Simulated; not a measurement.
# LiCuOF and its Li-free host: average intercalation voltage in Python

What average voltage does LiCuOF give? Aim: an average intercalation voltage, for LiCuOF and its Li-free host, run from a script.

All numbers are computed with an electronic-structure code through its Python package. Level of theory: DFT LDA, plane waves, PAW.

## Step 1: The system

LiCuOF P4/mmm: Symmetry: P4/mmm, No. 123, tetragonal system. Conventional cell: a = 2.794 Å, b = 2.794 Å, c = 4.988 Å, α = 90.00°, β = 90.00°, γ = 90.00°. Around Li (site symmetry 4/mmm) lie 4 F at 1.98 Å. Cu (site symmetry 4/mmm) has 4 O at 1.98 Å as nearest neighbours. O (site symmetry 4/mmm) is surrounded by 4 Cu at 1.98 Å. Only part of the 4 independent sites is listed.

Li Im-3m: The structure is cubic, space group Im-3m (No. 229). Conventional cell: a = 3.509 Å, b = 3.509 Å, c = 3.509 Å, α = 90.00°, β = 90.00°, γ = 90.00°. Li (site symmetry m-3m) is surrounded by 8 Li at 3.04 Å.

CuOF P4/mmm: The structure is tetragonal, space group P4/mmm (No. 123). The conventional cell has a = 2.794 Å, b = 2.794 Å, c = 4.988 Å, α = 90.00°, β = 90.00°, γ = 90.00°. Cu (site symmetry 4/mmm) has 4 O at 1.98 Å and 2 F at 2.49 Å as nearest neighbours. O (site symmetry 4/mmm) is surrounded by 4 Cu at 1.98 Å. F (site symmetry 4/mmm) is surrounded by 2 Cu at 2.49 Å.

No structure file is read: the coordinates are typed or built in the script.

## Step 2: Script

Input file run_voltage.py:

```python
"""Average voltage of CuOF against Li metal, after relaxing atoms and volume at fixed cell shape."""

from collections import Counter
import warnings

import dft
from ase import Atoms
import numpy as np

POLARISED = {"CuOF", "LiCuOF"}


def run_phase(name, crystal):
    calc = (
        crystal.calculation()
        .functional(dft.Functional.LDA)
        .basis(31 * dft.Ry)
        .scf(algorithm="density_mixing")
        .kpoints(spacing=0.39)
        .occupations("cold", width=0.1)
        .band_table()
    )
    if name in POLARISED:
        calc = calc.spin("collinear")
    calc = calc.relax(force_tolerance=0.01, fix_cell=["shape"])
    return calc.run()


def counts(outcome):
    return Counter(site.symbol for site in outcome.lattice.sites)


def gap_ev(outcome):
    # nan where the run reports no band edges: a metal, overlapping bands, or a gap that is small against the smearing
    edges = outcome.report.get("band_edges_ev")
    return edges[1] - edges[0] if edges else float("nan")

warnings.simplefilter("ignore", dft.DeckWarning)

phases = {}
licuof = (
    dft.Lattice.of((2.794498, 0.0, 0.0), (0.0, 2.794498, 0.0), (0.0, 0.0, 4.988393))
    .atom("Li", (0.5, 0.5, 0.5))
    .atom("Cu", (0.0, 0.0, 0.0))
    .atom("O", (0.5, 0.5, 0.0))
    .atom("F", (0.0, 0.0, 0.5))
    .moments(Cu=0.6)
)
phases["LiCuOF"] = licuof
atoms = Atoms(
    ["Li"],
    scaled_positions=[
        (0.0, 0.0, 0.0),
    ],
    cell=[
        (-1.75465, 1.75465, 1.75465),
        (1.75465, -1.75465, 1.75465),
        (1.75465, 1.75465, -1.75465),
    ],
    pbc=True,
)
li = dft.Crystal.from_ase(atoms)
phases["Li"] = li
# empty the sites of the mobile ion
host = phases["LiCuOF"].resolved()
for site in phases["LiCuOF"].resolved().sites:
    if site.symbol == "Li":
        host = host.vacancy("Li", at=site.position)
phases["CuOF"] = host.resolved()

done = {}
for name, crystal in phases.items():
    done[name] = run_phase(name, crystal)
    print(f"{name}: {done[name].report['energy_sigma0_ev']:.4f} eV, {len(done[name].lattice.sites)} atoms")

full, empty, metal = done["LiCuOF"], done["CuOF"], done["Li"]
n = counts(full)["Li"]
reaction = full.report["energy_sigma0_ev"] - empty.report["energy_sigma0_ev"] - n * metal.report["energy_sigma0_ev"] / len(metal.lattice.sites)
voltage = -reaction / n
v_full, v_empty = (abs(np.linalg.det(o.lattice.cell_ang)) for o in (full, empty))
print(f"average voltage {voltage:.3f} V for {n} Li per cell")
print(f"cell volume {v_empty:.2f} -> {v_full:.2f} A^3 on insertion ({100 * (v_full / v_empty - 1):+.1f} %)")
for o in (full, empty):
    print([f"{s.symbol}{m:+.2f}" for s, m in zip(o.lattice.sites, o.report["site_moments_mub"]) if abs(m) > 0.05])
```

## Step 3: The calls as engine input

The engine receives this input (first run):

```yaml
crystal:
  lattice:
    - [2.794498, 0.0, 0.0]
    - [0.0, 2.794498, 0.0]
    - [0.0, 0.0, 4.988393]
  atoms:
    - { symbol: Li, position: [0.5, 0.5, 0.5] }
    - { symbol: Cu, position: [0.0, 0.0, 0.0] }
    - { symbol: O, position: [0.5, 0.5, 0.0] }
    - { symbol: F, position: [0.0, 0.0, 0.5] }
basis:
  ecutwfc: 421.77648681281397
kpoints:
  mp_grid:
    kspacing: 0.39
hamiltonian:
  xc: lda
magnetization:
  spin_polarized: true
  per_species:
    Cu: 0.6
scf:
  algorithm: density_mixing
  occupations:
    method: cold
    width: 0.1
relax:
  f_tol: 0.01
  cell:
    fix: [shape]
output:
  eigenvalues: true
```

## Step 4: Launch

Run with:

```console
python run_voltage.py
```

Log:

```text
RunWarning: the starting moments were not kept: the SCF closed with an absolute magnetisation of 3.6e-6 μB, where they sum to 0.6 μB in size (1 site). That is at most 0.1 of that sum. Measured as dr2_m measures the in/out step, that magnetisation stands 1.0e-11 eV from none, at or under the dr2_threshold of 1.0e-7 eV: it is no larger than a step whose dr2_m would equal this threshold. The system [...]
LiCuOF: -8107.8840 eV, 4 atoms
Li: -201.6401 eV, 1 atoms
CuOF: -7900.4960 eV, 3 atoms
average voltage 5.748 V for 1 Li per cell
cell volume 31.92 -> 35.60 A^3 on insertion (+11.5 %)
[]
['Cu+0.12', 'O+0.10', 'F+0.38']
```

(Warnings from the package without file and line, shortened, repeats left out.)

It took 52 s on 1 thread of Arm Neoverse V2, shared host; peak memory 0.43 GiB.

## Step 5: Inputs of later runs

The engine's inputs for the other runs:

Run 2, against run 1:

```diff
@@ -3,3 +3,3 @@
-    - [2.794498, 0.0, 0.0]
-    - [0.0, 2.794498, 0.0]
-    - [0.0, 0.0, 4.988393]
+    - [-1.75465, 1.75465, 1.75465]
+    - [1.75465, -1.75465, 1.75465]
+    - [1.75465, 1.75465, -1.75465]
@@ -7,4 +7 @@
-    - { symbol: Li, position: [0.5, 0.5, 0.5] }
-    - { symbol: Cu, position: [0.0, 0.0, 0.0] }
-    - { symbol: O, position: [0.5, 0.5, 0.0] }
-    - { symbol: F, position: [0.0, 0.0, 0.5] }
+    - { symbol: Li, position: [0.0, 0.0, 0.0] }
@@ -18,4 +14,0 @@
-magnetization:
-  spin_polarized: true
-  per_species:
-    Cu: 0.6
```

Run 3, against run 1:

```diff
@@ -7 +6,0 @@
-    - { symbol: Li, position: [0.5, 0.5, 0.5] }
```

Lines on the test bed's own set-up are left out of the output.

## Step 6: Run by run

From the records of these 3 runs:

| run | system | space group at the end | spin polarised | energy (eV/atom) | final volume (Å³/atom) | pressure (GPa) | moment (μB/cell) | SCF cycles in all | CPU time (s) |
| --- | --- | --- | --- | --- | --- | --- | --- | --- | --- |
| 1 | LiCuOF (4 atoms) | P4/mmm | yes | -2026.9710 | 8.90 | -0.01 | 0.00 | 74 | 25 |
| 2 | Li (1 atom) | Im-3m | not set | -201.6401 | 19.03 | 0.01 | 0.00 | 18 | 1.1 |
| 3 | CuOF (3 atoms) | P4/mmm | yes | -2633.4987 | 10.64 | -0.03 | 0.61 | 110 | 25 |

Energies are extrapolated to zero smearing width, as in the script. Totals carry meaning only in balanced differences at one level of theory.

## Step 7: Path of the relaxation of run 1

Step by step:

```csv
step,E - E(step 1) (eV/cell),largest force component (eV/Å),pressure (GPa),volume (Å³)
1,0.0000,0.0000,-10.92,38.96
2,-0.0925,0.0000,-6.26,37.41
3,-0.1367,0.0000,0.98,35.51
4,-0.1360,0.0000,-0.07,35.76
5,-0.1361,0.0000,0.00,35.74
6,-0.1242,0.0000,-0.61,35.74
7,-0.1253,0.0000,0.01,35.60
8,-0.1243,0.0000,-0.01,35.60
```

Step 1 is the start. Steps 6, 8 each repeat the geometry before them on a plane-wave basis chosen anew, so the energy can jump there without any move.

|  | before | after | change |
| --- | --- | --- | --- |
| a (Å) | 2.794 | 2.712 | -3.0 % |
| b (Å) | 2.794 | 2.712 | -3.0 % |
| c (Å) | 4.988 | 4.841 | -3.0 % |
| volume (Å³/atom) | 9.74 | 8.90 | -8.6 % |
| shortest distance (Å) | 1.976 | 1.917 | -3.0 % |
| space group (0.01 Å) | P4/mmm | P4/mmm | same |

Forces and stress were held to the start's 16 operations: a distortion of lower symmetry was not tested.

## Step 8: How the relaxation of run 3 went

The steps of the relaxation:

| step | energy from step 1 (eV/cell) | largest force component (eV/Å) | pressure (GPa) | volume (Å³) |
| --- | --- | --- | --- | --- |
| 1 | 0.0000 | 0.0000 | -17.78 | 38.96 |
| 2 | -0.3309 | 0.0000 | -11.36 | 35.60 |
| 3 | -0.4728 | 0.0000 | 6.07 | 30.91 |
| 4 | -0.4843 | 0.0000 | -1.03 | 32.39 |
| 5 | -0.4867 | 0.0000 | -0.02 | 32.16 |
| 6 | -0.4695 | 0.0000 | -1.04 | 32.16 |
| 7 | -0.4718 | 0.0000 | 0.03 | 31.92 |
| 8 | -0.4704 | 0.0000 | -0.03 | 31.92 |

Step 1 is the start. Steps 6, 8 each repeat the geometry before them on a plane-wave basis chosen anew, so the energy can jump there without any move.

|  | before | after | change |
| --- | --- | --- | --- |
| a (Å) | 2.794 | 2.615 | -6.4 % |
| b (Å) | 2.794 | 2.615 | -6.4 % |
| c (Å) | 4.988 | 4.668 | -6.4 % |
| volume (Å³/atom) | 12.99 | 10.64 | -18.1 % |
| shortest distance (Å) | 1.976 | 1.849 | -6.4 % |
| space group (0.01 Å) | P4/mmm | P4/mmm | same |

The run keeps the 16 symmetry operations of the start, so it could not have lowered the symmetry.

## Step 9: Outcome

| quantity | value |
| --- | --- |
| average voltage | 5.748 V |
| runs compared | 3 |

In words: The voltage is an average between the two end compositions, without entropy or volume terms. The average voltage against Li metal is 5.748 V for 1 Li a cell, and insertion changes the volume by +11.5 % with the cell's shape held. In run 1, over 5 moves the cell shrank by 8.6 % in volume, and the space group stayed P4/mmm. In run 3, the volume shrank by 18.1 % over 5 moves, and the space group stayed P4/mmm. What to keep in mind:
- The SCF didn't keep the moments it started from (some shrank, vanished or turned); what is printed is the state reached.
- For the metals among these cells the mesh is coarse, so their volumes and pressures are rough.
- Atoms and volume are relaxed with the cell's shape held, which in cells of lower than cubic symmetry can hide stresses and shift volumes.
- Without a Hubbard U or exact exchange, semilocal functionals often make such 3d compounds metallic or too weakly gapped.
- The emptied host keeps the framework's symmetry and may not be a stable phase; the voltage is an average over full removal at zero temperature. Magnetic phases start from parallel moments and may not end in their lowest magnetic state. Mesh, spin state and self-interaction can shift such a voltage by tenths of a volt. It is a formal energy of removing every such ion; where the cations can't give all the electrons, the anions are oxidised, and no electrode works so. The starting moments were not kept in at least one run, so it stands on a weaker or other magnetic state than the one typed. Whether this is the phase that is stable at ambient conditions was not tested.
